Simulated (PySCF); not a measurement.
# CuN2: quartet, from a linear start

Aim: relax CuN2 as a quartet from a linear start, check by its vibrations whether the end is a minimum, and collect its spectrum and constants.

The runs use PySCF 2.14.0; PBE0, basis Cu def2-TZVP, N def2-TZVP, no relativity, density fitting.

### Step 1. The system as given

3 atoms, charge 0, spin multiplicity 4.

Bond lengths: Cu1–N2 1.750 Å, Cu1–N3 1.750 Å. Angles: N2–Cu1–N3 180.0°.

```xyz
3
charge 0 multiplicity 4
Cu    0.0000    0.0000    0.0000
N     0.0000    0.0000    1.7500
N     0.0000    0.0000   -1.7500
```

### Step 2. The SCF at the typed geometry

The steps below are one call of a driver around PySCF. For each, scf.py gives the equivalent set-up of the SCF; relaxations use the driver's own optimiser. After this first run the driver tries any further starts and a stability analysis.

scf.py reads:

```python
from pyscf import gto, scf, dft
mol = gto.M(atom='''
Cu     0.000000     0.000000     0.000000
N      0.000000     0.000000     1.750000
N      0.000000     0.000000    -1.750000''',
    basis={'Cu': 'def2-TZVP', 'N': 'def2-TZVP'},
    charge=0, spin=3)
mf = dft.UKS(mol, xc='PBE0')
mf.grids.atom_grid = (50, 194)
aux = {'Cu': 'def2-universal-JKFIT', 'N': 'def2-universal-JKFIT'}
mf = mf.density_fit(auxbasis=aux)
mf.conv_tol = 1e-08
mf.diis_space = 10
mf.max_cycle = 60
mf.init_guess = 'minao'
mf.verbose = 4
mf.kernel()
```

On the command line:

```console
$ OMP_NUM_THREADS=4 python axn.py task.json out
```

The log of the run:

```text
init E= -1748.91804416901
[... the frontier-level lines of each cycle are left out ...]
cycle= 1 E= -1740.044454051  delta_E= 8.87  |g|= 5.89  |ddm|= 1.86
cycle= 2 E= -1712.49729594698  delta_E= 27.5  |g|= 10.9  |ddm|= 12.8
cycle= 3 E= -1746.21729225735  delta_E= -33.7  |g|= 4.16  |ddm|= 9.15
cycle= 4 E= -1747.37324766676  delta_E= -1.16  |g|= 2.62  |ddm|= 1.29
cycle= 5 E= -1749.02853869168  delta_E= -1.66  |g|= 1.39  |ddm|= 4.34
cycle= 6 E= -1749.38580389496  delta_E= -0.357  |g|= 0.0847  |ddm|= 0.614
cycle= 7 E= -1749.39147176976  delta_E= -0.00567  |g|= 0.0438  |ddm|= 0.229
cycle= 8 E= -1749.39388103177  delta_E= -0.00241  |g|= 0.0491  |ddm|= 0.0692
cycle= 9 E= -1749.39502817355  delta_E= -0.00115  |g|= 0.0482  |ddm|= 0.0485
cycle= 10 E= -1749.39645395295  delta_E= -0.00143  |g|= 0.0108  |ddm|= 0.107
cycle= 11 E= -1749.39648575232  delta_E= -3.18e-05  |g|= 0.00072  |ddm|= 0.0168
cycle= 12 E= -1749.39648599503  delta_E= -2.43e-07  |g|= 0.000137  |ddm|= 0.000742
cycle= 13 E= -1749.39648601435  delta_E= -1.93e-08  |g|= 6.84e-05  |ddm|= 0.000319
cycle= 14 E= -1749.39648601582  delta_E= -1.48e-09  |g|= 7.39e-06  |ddm|= 9.62e-05
Extra cycle  E= -1749.39648601568  delta_E= 1.48e-10  |g|= 2.91e-05  |ddm|= 1.9e-05
converged SCF energy = -1749.39648601568  <S^2> = 4.0483244  2S+1 = 4.1464801
```

This step, with its further starts and checks, took 16 s on 4 threads of Arm Neoverse V2, shared host.

The starts that the driver tried:

| start | energy (Eh) |
| --- | --- |
| the minimal-basis guess | -1749.396486 |
| a thermally smeared density | -1749.396484 |
| a smeared PBE density | -1749.396484 |

The first run landed in a state that is too high. Following the other starts and the instabilities gains 7.2 kJ/mol (-1749.39924 Eh), and the work goes on from there.

### Step 3. Relaxation: linear start, quartet

The program finds D∞h symmetry in the start, which this walk keeps. Threshold on the gradient: 0.0003 Eh/bohr, with a further test on the energy change.

scf.py: that of step 2 with these lines changed.

```diff
@@ -15 +14,0 @@
-mf.init_guess = 'minao'
```

The optimiser's trace:

| step | energy (Eh) | change (kJ/mol) | largest symmetric gradient (Eh/bohr) |
| --- | --- | --- | --- |
| 0 | -1749.399239 | 0.00 | 0.02408 |
| 1 | -1749.401765 | -6.63 | 0.00951 |
| 2 | -1749.402315 | -8.08 | 0.00178 |
| 3 | -1749.402338 | -8.13 | 0.00018 |
| 4 | -1749.402338 | -8.13 | 0.00003 |

The walk took 9.3 s.

Geometry (Å) and forces (eV/Å) at some steps:

```
step 0
Cu   0.000   0.000   0.000  -0.001  -0.001  -0.006
N    0.000   0.000   1.750   0.000   0.000   1.241
N    0.000   0.000  -1.750   0.000   0.000  -1.235
step 1
Cu   0.000   0.000   0.000   0.000   0.000  -0.001
N    0.000   0.000   1.790   0.000   0.000   0.489
N    0.000   0.000  -1.790   0.000   0.000  -0.489
step 2
Cu   0.000   0.000   0.000   0.000   0.000   0.000
N    0.000   0.000   1.817   0.000   0.000   0.092
N    0.000   0.000  -1.817   0.000   0.000  -0.092
step 3
Cu   0.000   0.000   0.000   0.000   0.000   0.000
N    0.000   0.000   1.823   0.000   0.000   0.009
N    0.000   0.000  -1.823   0.000   0.000  -0.009
step 4
Cu   0.000   0.000   0.000   0.000   0.000   0.000
N    0.000   0.000   1.823   0.000   0.000  -0.002
N    0.000   0.000  -1.823   0.000   0.000   0.002
```

End point (D∞h, 4 steps, 8.1 kJ/mol gained): Cu–N 1.823 Å (×2); N–Cu–N 180.0°.

### Step 4. Vibrations and properties at this point

The point is checked on the finer grid, and tightened if its gradient asks for it. The Hessian and the dipole derivatives come from central differences of analytic gradients, with steps of 0.02 bohr.

scf.py: that of step 3 with these lines changed.

```diff
@@ -4,2 +4,2 @@
-N      0.000000     0.000000     1.750000
-N      0.000000     0.000000    -1.750000''',
+N      0.000000     0.000000     1.823492
+N      0.000000     0.000000    -1.823492''',
@@ -9 +9 @@
-mf.grids.atom_grid = (50, 194)
+mf.grids.atom_grid = (75, 302)
@@ -12 +12 @@
-mf.conv_tol = 1e-08
+mf.conv_tol = 1e-10
```

This SCF starts from the last density.

Log of the central SCF (cycles and frontier levels):

```text
init E= -1749.40225769616
[... the frontier-level lines of each cycle are left out ...]
cycle= 1 E= -1749.40225769613  delta_E= 3.77e-11  |g|= 1.64e-05  |ddm|= 8.91e-06
cycle= 2 E= -1749.40225769548  delta_E= 6.43e-10  |g|= 6.14e-05  |ddm|= 2.82e-05
cycle= 3 E= -1749.40225769618  delta_E= -6.94e-10  |g|= 1.53e-06  |ddm|= 2.24e-05
cycle= 4 E= -1749.40225769618  delta_E= -4.77e-12  |g|= 9.91e-07  |ddm|= 5.18e-06
Extra cycle  E= -1749.40225769619  delta_E= -7.96e-12  |g|= 8.1e-07  |ddm|= 3.79e-06
converged SCF energy = -1749.40225769619  <S^2> = 4.4795147  2S+1 = 4.3494895
```

The whole step took 29 s.

Geometry: D∞h; Cu–N 1.823 Å (×2); N–Cu–N 180.0°.

Modes, for the most abundant isotopes:

```
ω (cm⁻¹)  IR (km/mol)  μ (u)     type
     55i          115  18.41     bend
     160         25.8  18.41     bend
     506          0.0  14.00  stretch
     532          812  18.41  stretch
```

1 mode is imaginary, the largest at 55i cm⁻¹: a saddle point, not a minimum.

Here the density breaks the symmetry of the frame, and no labels are given; pairs that should be degenerate can split.

Constants and moments:

* Dipole moment: 0.00 D
* Highest occupied level: -7.55 eV
* Lowest empty level: -5.47 eV
* Rotational constants: 0.181 cm⁻¹
* Zero-point energy (real modes): 7.2 kJ/mol
* Principal polarisabilities: 22.4, 22.9, 192.5 bohr³
* Atomisation energy without zero-point energy: 185 kJ/mol
* Principal traceless quadrupole moments about the centre of mass: -12.63, 6.12, 6.51 D Å
* Spin squared ⟨S²⟩: 4.480

Populations by atom (charges in e):

```csv
atom,Mulliken,Löwdin,polar tensor,spin (Mulliken),Mayer order to Cu1
Cu1,0.29,0.30,1.86,-0.53,–
"N2,3",-0.14,-0.15,-0.93,1.76,1.12
```

Mulliken populations on Cu1: s 6.88, p 12.36, d 9.47, f 0.00.

### Step 5. Leaving the saddle point

The atoms are moved a little along the softest imaginary mode and relaxed again.

The program finds Cs symmetry in the start, which this walk keeps. Threshold on the gradient: 0.0003 Eh/bohr, with a further test on the energy change.

scf.py: that of step 4 with these lines changed.

```diff
@@ -3,3 +3,3 @@
-Cu     0.000000     0.000000     0.000000
-N      0.000000     0.000000     1.823492
-N      0.000000     0.000000    -1.823492''',
+Cu    -0.078293    -0.078293    -0.010911
+N      0.175925     0.175925     1.848008
+N      0.175925     0.175925    -1.798975''',
@@ -9 +9 @@
-mf.grids.atom_grid = (75, 302)
+mf.grids.atom_grid = (50, 194)
@@ -12 +12 @@
-mf.conv_tol = 1e-10
+mf.conv_tol = 1e-08
```

The optimiser's trace:

| step | energy (Eh) | change (kJ/mol) | largest symmetric gradient (Eh/bohr) |
| --- | --- | --- | --- |
| 0 | -1749.407661 | 0.00 | 0.01868 |
| 1 | -1749.410298 | -6.92 | 0.01189 |
| 2 | -1749.413043 | -14.13 | 0.00333 |
| 3 | -1749.413505 | -15.34 | 0.00487 |
| 4 | -1749.413573 | -15.52 | 0.00279 |
| 5 | -1749.413597 | -15.59 | 0.00036 |
| 6 | -1749.413598 | -15.59 | 0.00001 |

The walk took 16 s.

Geometry (Å) and forces (eV/Å) at some steps:

```
step 0
Cu  -0.078  -0.078  -0.011  -0.196  -0.197   0.571
N    0.176   0.176   1.848   0.057   0.057  -0.961
N    0.176   0.176  -1.799   0.139   0.140   0.389
step 1
Cu  -0.115  -0.115  -0.002  -0.177  -0.177   0.409
N    0.193   0.193   1.802   0.053   0.053  -0.612
N    0.195   0.195  -1.762   0.124   0.125   0.203
step 3
Cu  -0.240  -0.240   0.019  -0.009  -0.009  -0.251
N    0.254   0.254   1.678   0.042   0.042   0.072
N    0.260   0.260  -1.659  -0.033  -0.033   0.179
step 6
Cu  -0.253  -0.253   0.012   0.000   0.000   0.000
N    0.261   0.261   1.666   0.000   0.000  -0.001
N    0.265   0.265  -1.640   0.000   0.000   0.000
```

End point (C2v, 6 steps, 15.6 kJ/mol gained): Cu–N 1.807 Å (×2); N–Cu–N 132.3°.

### Step 6. Is it a minimum? Harmonic modes

As before: finer grid, then central differences.

scf.py: that of step 5 with these lines changed.

```diff
@@ -3,3 +3,3 @@
-Cu    -0.078293    -0.078293    -0.010911
-N      0.175925     0.175925     1.848008
-N      0.175925     0.175925    -1.798975''',
+Cu    -0.159112    -0.159112    -0.000387
+N      0.355515     0.355515     1.653742
+N      0.359532     0.359532    -1.652004''',
@@ -9 +9 @@
-mf.grids.atom_grid = (50, 194)
+mf.grids.atom_grid = (75, 302)
@@ -12 +12 @@
-mf.conv_tol = 1e-08
+mf.conv_tol = 1e-10
```

SCF at the final geometry:

```text
init E= -1749.41348660759
[... the frontier-level lines of each cycle are left out ...]
cycle= 1 E= -1749.41348660753  delta_E= 5.48e-11  |g|= 1.35e-05  |ddm|= 1.42e-05
cycle= 2 E= -1749.41348660706  delta_E= 4.76e-10  |g|= 4.16e-05  |ddm|= 3.28e-05
cycle= 3 E= -1749.41348660759  delta_E= -5.34e-10  |g|= 8.4e-06  |ddm|= 2.11e-05
cycle= 4 E= -1749.41348660763  delta_E= -3.68e-11  |g|= 1.32e-06  |ddm|= 4.8e-06
Extra cycle  E= -1749.41348660765  delta_E= -2.11e-11  |g|= 2.68e-06  |ddm|= 3.31e-06
converged SCF energy = -1749.41348660765  <S^2> = 4.491615  2S+1 = 4.3550499
```

The whole step took 29 s on 4 threads of Arm Neoverse V2, shared host.

Geometry: C2v; Cu–N 1.807 Å (×2); N–Cu–N 132.3°.

Harmonic modes (main isotopes):

| symmetry | ω (cm⁻¹) | IR (km/mol) | μ (u) | type |
| --- | --- | --- | --- | --- |
| a1 | 137 | 15.8 | 17.21 | bend |
| a1 | 552 | 1.5 | 14.79 | stretch |
| b2 | 576 | 11.0 | 17.75 | stretch |

Every mode is real; the point is a minimum.

Properties at this point:

```
Dipole moment                                                   : 2.30 D
Highest occupied level                                          : -7.45 eV
Lowest empty level                                              : -4.52 eV
Rotational constants                                            : 1.629, 0.2203, 0.1941 cm⁻¹
Zero-point energy                                               : 7.6 kJ/mol
Principal polarisabilities                                      : 22.8, 29.4, 84.4 bohr³
Atomisation energy without zero-point energy                    : 214 kJ/mol
Principal traceless quadrupole moments about the centre of mass : -8.00, 3.76, 4.24 D Å
Entropy at 298.15 K and 1 bar (electronic part: spin only)      : 281.9 J/(mol K)
Heat capacity Cp at 298.15 K                                    : 50.6 J/(mol K)
Enthalpy at 298.15 K above 0 K                                  : 12.61 kJ/mol
Rotational symmetry number                                      : 2
Spin squared ⟨S²⟩                                               : 4.492
```

Populations by atom (charges in e):

| atom | Mulliken | Löwdin | polar tensor | spin (Mulliken) | Mayer order to Cu1 |
| --- | --- | --- | --- | --- | --- |
| Cu1 | 0.40 | 0.23 | 0.58 | -0.15 | – |
| N2,3 | -0.20 | -0.11 | -0.29 | 1.58 | 1.09 |

Outer orbital energies (eV). α occupied: -11.06, -10.80, -10.65, -9.46, -9.11, -9.01, -8.51, -8.20; empty: -4.52, -1.16, 2.38, 2.54. β occupied: -18.82, -11.82, -11.39, -10.93, -10.90, -10.89, -8.44, -7.45; empty: -3.51, -3.34, -2.42, -2.16.

Mulliken populations on Cu1: s 6.77, p 12.30, d 9.53, f 0.00.

### Step 7. All stationary points

| spin | group | bonds | imaginary modes (cm⁻¹) | ΔE (kJ/mol) | with zero-point energy |
| --- | --- | --- | --- | --- | --- |
| broken-symmetry (Ms = 3/2) | C2v | Cu–N 1.807 Å (×2) | none | 0.0 | 0.0 |
| broken-symmetry (Ms = 3/2) | D∞h (density of lower symmetry) | Cu–N 1.823 Å (×2) | 55i | 29.5 | – |

### Step 8. Results

| quantity | value |
| --- | --- |
| minimum | broken-symmetry (Ms = 3/2), C2v |
| geometry | Cu–N 1.807 Å (×2); N–Cu–N 132.3° |
| wavenumbers (cm⁻¹) | 137 (a1), 552 (a1), 576 (b2) |
| dipole moment | 2.30 D |
| highest occupied, lowest empty level (either spin) | -7.45, -4.52 eV |
| polar-tensor charge of Cu1 | +0.58 e |
| zero-point energy | 7.6 kJ/mol |
| entropy at 298.15 K | 281.9 J/(mol K) |
| atomisation energy (no zero-point energy) | 214 kJ/mol |
| ⟨S²⟩ | 4.492 |

**Reading.** From D∞h at the start the molecule goes to a C2v minimum, after a stop at a saddle point 29.5 kJ/mol higher, from which it was pushed off along an imaginary mode. The determinant is spin-contaminated (⟨S²⟩ = 4.49 against 3.75), so it is no pure spin state. In the infrared the band at 137 cm⁻¹ (a1, bend) leads. The first SCF alone would have been 7 kJ/mol too high. Only this shape and spin were tried, so other structures or states may lie lower. The determinant is spin-contaminated (⟨S²⟩ = 4.49, pure value 3.75). One determinant may miss the lowest occupation of an open d or f shell.

The search up to here took 100 s.
